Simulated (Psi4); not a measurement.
# C16H11NS (SMILES c1ccc2c(c1)sc1ccc(-n3cccc3)cc12): a first try and a second

Wanted: energy and one-electron properties of C16H11NS, revPBE-D2/pcseg-0 (density fitting).

The results are computed with Psi4 1.11.

2 further runs of the same task are left out: 2 set aside as unsound or not needed.

### Step 1. The structure to begin with

C16H11NS: 29 atoms, total charge 0, spin state singlet. As SMILES, `c1ccc2c(c1)sc1ccc(-n3cccc3)cc12`. Geometry: relaxed at GFN2-xTB. This is one conformer, not always the lowest.

Some bond lengths: C1–C2 1.392 Å, C2–C3 1.380 Å, C3–C4 1.392 Å, C4–C5 1.405 Å, C1–C6 1.381 Å, C5–C6 1.385 Å, C5–S7 1.750 Å, S7–C8 1.748 Å, C8–C9 1.384 Å, C9–C10 1.378 Å, C10–C11 1.403 Å, C11–N12 1.398 Å, N12–C13 1.371 Å, C13–C14 1.363 Å, C14–C15 1.412 Å, N12–C16 1.371 Å. Some angles: C1–C2–C3 120.7°, C2–C1–C6 120.7°, C2–C3–C4 119.6°, C3–C4–C5 118.8°, C3–C4–C18 129.3°, C5–C4–C18 111.9°, C4–C5–C6 121.6°, C4–C5–S7 112.7°, C6–C5–S7 125.7°, C1–C6–C5 118.5°.

### Step 2. First attempt

c16h11ns.dat reads:

```
memory 3300 MB

molecule geom {
  C     -9.24733700     1.43543596     0.00000000
  C     -7.41760968     3.32457627     0.00000000
  C     -4.88084133     2.72326542     0.00000000
  C     -4.14205290     0.19876139     0.00000000
  C     -6.01530061    -1.68384046     0.00000000
  C     -8.56295378    -1.08355006     0.00000000
  S     -4.75377614    -4.74141733     0.00000000
  C     -1.68627821    -3.51664804     0.00000000
  C      0.53749480    -4.89365367     0.00000000
  C      2.81234711    -3.62479706     0.00000000
  C      2.92372757    -0.97528765     0.00000000
  N      5.25544174     0.26858677     0.00000000
  C      5.61989432     2.83315300     0.00000000
  C      8.14651484     3.32956515     0.00000000
  C      9.40541259     0.97791437     0.00000000
  C      7.59176684    -0.85001771     0.00000000
  C      0.67380075     0.38408683     0.00000000
  C     -1.63502884    -0.86405837     0.00000000
  H    -11.22346140     1.94205264     0.00000000
  H     -7.99424071     5.28167113     0.00000000
  H     -3.46900804     4.19581561     0.00000000
  H     -9.96885333    -2.56014426     0.00000000
  H      0.49030834    -6.93153432     0.00000000
  H      4.52443898    -4.72429641     0.00000000
  H      4.08609811     4.15076454     0.00000000
  H      9.00885356     5.16269398     0.00000000
  H     11.40895692     0.67852506     0.00000000
  H      7.83945324    -2.85673678     0.00000000
  H      0.67221338     2.41905731     0.00000000
  units au
}


E, wfn = energy("revpbe-d3m/pcseg-0", return_wfn=True)
oeprop(wfn, "MULTIPOLE(3)", "ESP_AT_NUCLEI", title="REVPBE-D3M")
print_variables()
```

Run with:

```console
$ psi4 -n 1 c16h11ns.dat c16h11ns.out
```

c16h11ns.out:

```text
Psi4 1.11 release

Printing out the relevant lines from the Psithon --> Python processed input file:
      H      7.83945324    -2.85673678     0.00000000
      H      0.67221338     2.41905731     0.00000000
      units au
    ""","geom")
    core.IO.set_default_namespace("geom")
--> E, wfn = energy("revpbe-d3m/pcseg-0", return_wfn=True)
    oeprop(wfn, "MULTIPOLE(3)", "ESP_AT_NUCLEI", title="REVPBE-D3M")
    print_variables()

!----------------------------------------------------------------------------------!
!                                                                                  !
!  Method=revpbe-d3m is not available for any derivative level. Some methods need  !
!     "dftd4-python>=3.5" gcp-correction -c conda-forge` . Did you mean? revpbe-d2 !
!     revpbe-d revpbe-d3atm revpbe-d3 revpbe-d32b revpbe-d3bj revpbe-d4 revpbe0-d3 !
!                                                                                  !
!----------------------------------------------------------------------------------!

    Psi4 run time: 0:00:00.17
```

Run time: 1.8 s. Hardware: 1 thread of Intel Xeon Platinum 8259CL at 2.50GHz (Skylake/Cascade Lake), shared host; peak memory 0.14 GiB.

### Step 3. Reading the log

The input was rejected.

The telling line is `Method=revpbe-d3m is not available for any derivative level. Some methods need`. The fault: unsupported dispersion. To mend it: dispersion D2 in place of D3M(0).

### Step 4. The mended input

calc.inp reads:

```
memory 3.3 GB

molecule {
  0 1
  C     -9.24733700     1.43543596     0.00000000
  C     -7.41760968     3.32457627     0.00000000
  C     -4.88084133     2.72326542     0.00000000
  C     -4.14205290     0.19876139     0.00000000
  C     -6.01530061    -1.68384046     0.00000000
  C     -8.56295378    -1.08355006     0.00000000
  S     -4.75377614    -4.74141733     0.00000000
  C     -1.68627821    -3.51664804     0.00000000
  C      0.53749480    -4.89365367     0.00000000
  C      2.81234711    -3.62479706     0.00000000
  C      2.92372757    -0.97528765     0.00000000
  N      5.25544174     0.26858677     0.00000000
  C      5.61989432     2.83315300     0.00000000
  C      8.14651484     3.32956515     0.00000000
  C      9.40541259     0.97791437     0.00000000
  C      7.59176684    -0.85001771     0.00000000
  C      0.67380075     0.38408683     0.00000000
  C     -1.63502884    -0.86405837     0.00000000
  H    -11.22346140     1.94205264     0.00000000
  H     -7.99424071     5.28167113     0.00000000
  H     -3.46900804     4.19581561     0.00000000
  H     -9.96885333    -2.56014426     0.00000000
  H      0.49030834    -6.93153432     0.00000000
  H      4.52443898    -4.72429641     0.00000000
  H      4.08609811     4.15076454     0.00000000
  H      9.00885356     5.16269398     0.00000000
  H     11.40895692     0.67852506     0.00000000
  H      7.83945324    -2.85673678     0.00000000
  H      0.67221338     2.41905731     0.00000000
  units bohr
}


e, wfn = energy("revpbe-d2/pcseg-0", return_wfn=True)
oeprop(wfn, "MULTIPOLE(3)", "ESP_AT_NUCLEI", title="REVPBE-D2")
```

Run with:

```console
$ psi4 -i calc.inp -o calc.out -n 1
```

calc.out:

```text
[...]
  Running in cs symmetry.
[...]
  Nuclear repulsion = 1272.093055032959683
[...]
  Multiplicity = 1
[...]
  Nalpha       = 65
  Nbeta        = 65
[...]
    Number of basis functions: 188
[...]
   @DF-RKS iter   1: -1065.95411114448621    1.72959e+00   8.48368e-03 DIIS/ADIIS
[...]
   @DF-RKS iter  11: -1066.92138903996602   -6.58372e-08   4.23507e-07 DIIS
[...]
    Orbital Energies [Eh]
    ---------------------
    Doubly Occupied:
       1Ap   -88.065299     2Ap   -14.084095     3Ap    -9.973173
       4Ap    -9.958335     5Ap    -9.956811     6Ap    -9.938526
       7Ap    -9.935700     8Ap    -9.929449     9Ap    -9.927681
      10Ap    -9.926287    11Ap    -9.926205    12Ap    -9.925804
      13Ap    -9.924743    14Ap    -9.923417    15Ap    -9.919106
      16Ap    -9.916253    17Ap    -9.891098    18Ap    -9.890714
      19Ap    -7.624317    20Ap    -5.751095    21Ap    -5.745941
       1App   -5.738498    22Ap    -0.943580    23Ap    -0.857234
      24Ap    -0.813137    25Ap    -0.782386    26Ap    -0.744882
      27Ap    -0.733205    28Ap    -0.699030    29Ap    -0.683963
      30Ap    -0.669399    31Ap    -0.656579    32Ap    -0.605641
      33Ap    -0.580749    34Ap    -0.558241    35Ap    -0.556422
[...]
  @DF-RKS Final Energy: -1066.92138903996602
   => Energetics <=
    Nuclear Repulsion Energy =           1272.0930550329596826
    One-Electron Energy =               -3976.6744170931510780
    Two-Electron Energy =                1760.7748785694952858
    DFT Exchange-Correlation Energy =    -123.0760734001094221
    Empirical Dispersion Energy =          -0.0388321491606908
    VV10 Nonlocal Energy =                  0.0000000000000000
    Total Energy =                      -1066.9213890399660158
[...]
 Multipole Moments:
 ------------------------------------------------------------------------------------
     Multipole            Electronic (a.u.)      Nuclear  (a.u.)        Total (a.u.)
 ------------------------------------------------------------------------------------
 L = 1.  Multiply by 2.5417464519 to convert [e a0] to [Debye]
 Dipole X            :         -6.0682425            5.7430698           -0.3251727
 Dipole Y            :         -6.8788316            6.9848661            0.1060344
 Dipole Z            :          0.0000000            0.0000000            0.0000000
 Magnitude           :                                                    0.3420242
 L = 2.  Multiply by 1.3450342976 to convert [e a0^2] to [Debye ang]
 Quadrupole XX       :      -4554.6704136         4477.0079435          -77.6624701
 Quadrupole XY       :       -335.6448982          330.8299950           -4.8149032
[...]
```

Run time: 53 s. Hardware: 1 thread of Intel Xeon Platinum 8259CL at 2.50GHz (Skylake/Cascade Lake), shared host; peak memory 2.5 GiB.

### Step 5. Summary of results

Level: revPBE-D2/pcseg-0 (density fitting).

```
         quantity           value
     total energy  -1066.92139 Eh
    dipole moment          0.87 D
      HOMO energy        -5.23 eV
      LUMO energy        -1.99 eV
    HOMO–LUMO gap         3.24 eV
dispersion energy  -101.95 kJ/mol
```
